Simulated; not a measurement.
**Monolayer of PtSe2, 3 atoms, biaxial strain +4.0 %**

Aim: the perfect cell at several levels of theory (PBEsol, HSE06 and r²SCAN), as the reference that defects and stacks are counted from.

Program: an electronic-structure code, PAW, plane waves. These are calculated values, not measurements.

## Step 1: The system as built

3 atoms (1 Pt, 2 Se); a = 3.848 Å, b = 3.848 Å, c = 18.000 Å, α = 90.00°, β = 90.00°, γ = 120.00°.

Plan of the steps: (2) PBEsol relaxation at a 9×9×1 mesh, on 7 threads of Arm Neoverse-V2; (3) HSE06 single point at a 6×6×1 mesh, on 7 threads of Arm Neoverse-V2; (4) r²SCAN single point at a 6×6×1 mesh, on 7 threads of Arm Neoverse-V2.

Coordinates:

```
CELL_PARAMETERS angstrom
3.84828 0.00000 0.00000
-1.92414 3.33271 0.00000
0.00000 0.00000 18.00000
ATOMIC_POSITIONS crystal
Pt 0.00000 0.00000 0.50000
Se 0.33333 0.66667 0.57198
Se 0.66667 0.33333 0.42802
```

## Step 2: Relaxing the atoms with PBEsol

Contents of in.yaml:

```yaml
crystal:
  lattice:
    - [3.848282, 0.000000, 0.000000]
    - [-1.924141, 3.332710, 0.000000]
    - [0.000000, 0.000000, 18.000000]
  atoms:
    - { symbol: Pt, position: [0.000000, 0.000000, 0.500000] }
    - { symbol: Se, position: [0.333333, 0.666667, 0.571975] }
    - { symbol: Se, position: [0.666667, 0.333333, 0.428025] }
kpoints:
  mp_grid: { grid: [9, 9, 1] }
hamiltonian:
  xc: pbesol
scf:
  occupations: { method: fermi_dirac, width: 0.01 }
relax:
  f_tol: 0.03
  max_steps: 80
  escape_saddle: false
  adjacent_minimum: "off"
output:
  forces: true
  eigenvalues: true
  populations: true
```

After this run come: HSE06 on the final geometry; r²SCAN single point.

Q: Predict the outcome of this session. Wanted: for each run, top filled to lowest empty; top filled below vacuum; energy.

As calculated:

| level | time | k points | top filled to lowest empty (eV) | top filled below vacuum (eV) | energy (eV/atom) |
| --- | --- | --- | --- | --- | --- |
| PBEsol, relaxation | 3.5 s (7 CPU threads) | 9×9×1 | 1.15 | 5.67 | -7744.4110 |
| HSE06 | 24 s (7 CPU threads) | 6×6×1 | 2.10 | 6.16 | -7822.4922 |
| r²SCAN | 2 s (7 CPU threads) | 6×6×1 | 1.68 | 5.93 | -7831.4115 |

```
     quantity                             value
   relaxation  3 recorded steps, 0.07 eV gained
largest shift     0.08 Å (Se2 and others alike)
```

Relaxation gains 0.07 eV, with shifts up to 0.08 Å (Se2 and others alike). At the same k points, r²SCAN gives a spacing 0.42 eV smaller than the 2.10 eV of HSE06. Rows on different k points differ by sampling as well as by level. The HSE06 single point took about 12 times as long as the r²SCAN one on the same kind of device. Spin–orbit coupling is left out, which matters for the band edges of the heavier elements here.
